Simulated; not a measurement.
# Zr5GaSn3: the cost of one run

Program: an electronic-structure code. Level of theory: DFT PBEsol, scalar-relativistic, plane waves, PAW. These are calculated values, not measurements.

1 further run of the same task is left out (it didn't finish).

## Step 1: The starting structure

The structure is hexagonal, space group P6_3/mcm (No. 193). The conventional cell has a = 8.660 Å, b = 8.660 Å, c = 5.879 Å, α = 90.00°, β = 90.00°, γ = 120.00°. Zr (site symmetry 32) is surrounded by 2 Zr at 2.94 Å and 6 Sn at 3.06 Å. Around Zr (site symmetry m2m) lie 2 Ga at 2.81 Å and 5 Sn at 2.90 to 3.10 Å. Ga (site symmetry -3m) has 6 Zr at 2.81 Å and 2 Ga at 2.94 Å as nearest neighbours. Around Sn (site symmetry m2m) lie 9 Zr at 2.90 to 3.10 Å.

Structure file:

```xyz
18
Lattice="8.6599 0.0000 0.0000 -4.3300 7.4997 0.0000 0.0000 0.0000 5.8794" Properties=species:S:1:pos:R:3 pbc="T T T"
Zr    0.0000    4.9998    0.0000
Zr    4.3300    2.4999    2.9397
Zr    4.3300    2.4999    0.0000
Zr    0.0000    4.9998    2.9397
Zr    2.3936    0.0000    1.4699
Zr    1.1968    2.0729    4.4096
Zr   -1.1968    2.0729    1.4699
Zr    6.2663    0.0000    4.4096
Zr    3.1332    5.4268    1.4699
Zr   -3.1332    5.4268    4.4096
Ga    0.0000    0.0000    0.0000
Ga    0.0000    0.0000    2.9397
Sn    5.2973    0.0000    1.4699
Sn    2.6486    4.5876    4.4096
Sn   -2.6486    4.5876    1.4699
Sn    3.3626    0.0000    4.4096
Sn    1.6813    2.9121    1.4699
Sn   -1.6813    2.9121    4.4096
```

The structure comes from the Crystallography Open Database.

## Step 2: A change within a subgroup

Against the listed cell: strain xx, yy, zz, yz, xz, xy = -6.4, -6.4, +2.6, +0.0, +0.0, +0.0 %; atoms moved by 0.06 Å root mean square, at most 0.09 Å.

Contents of input.yaml:

```yaml
crystal:
  lattice:
    - [8.107138583, 0.0, 0.0]
    - [-4.0535692915, 7.0209879649, 0.0]
    - [0.0, 0.0, 6.033263898]
  atoms:
    - { symbol: Zr, position: [0.3333333333, 0.6666666667, 0.0] }
    - { symbol: Zr, position: [0.6666666667, 0.3333333333, 0.5] }
    - { symbol: Zr, position: [0.6666666667, 0.3333333333, 0.0] }
    - { symbol: Zr, position: [0.3333333333, 0.6666666667, 0.5] }
    - { symbol: Zr, position: [0.2717289289, 0.0, 0.2564870106] }
    - { symbol: Zr, position: [0.2717289289, 0.2717289289, 0.7435129894] }
    - { symbol: Zr, position: [0.0, 0.2717289289, 0.2564870106] }
    - { symbol: Zr, position: [0.7282710711, 0.0, 0.7435129894] }
    - { symbol: Zr, position: [0.7282710711, 0.7282710711, 0.2564870106] }
    - { symbol: Zr, position: [0.0, 0.7282710711, 0.7435129894] }
    - { symbol: Ga, position: [0.0, 0.0, 0.0] }
    - { symbol: Ga, position: [0.0, 0.0, 0.5] }
    - { symbol: Sn, position: [0.6077167576, 0.0, 0.2362670322] }
    - { symbol: Sn, position: [0.6077167576, 0.6077167576, 0.7637329678] }
    - { symbol: Sn, position: [0.0, 0.6077167576, 0.2362670322] }
    - { symbol: Sn, position: [0.3922832424, 0.0, 0.7637329678] }
    - { symbol: Sn, position: [0.3922832424, 0.3922832424, 0.2362670322] }
    - { symbol: Sn, position: [0.0, 0.3922832424, 0.7637329678] }
basis:
  ecutwfc: 420
kpoints:
  mp_grid: { grid: [6, 6, 6] }
hamiltonian:
  xc: pbesol
scf:
  occupations: { method: gaussian, width: 0.1 }
output:
  forces: true
  stress: true
  eigenvalues: true
```

Run with:

```
$ dft run input.yaml --threads 4 --pin off --max-ram 7168MiB --backend cpu --events-out ev --progress --plain --runs-dir out
```

What time and memory should one allow on 4 threads of Arm Neoverse V1, shared host?

About 32 s, with a peak of 2 GiB.
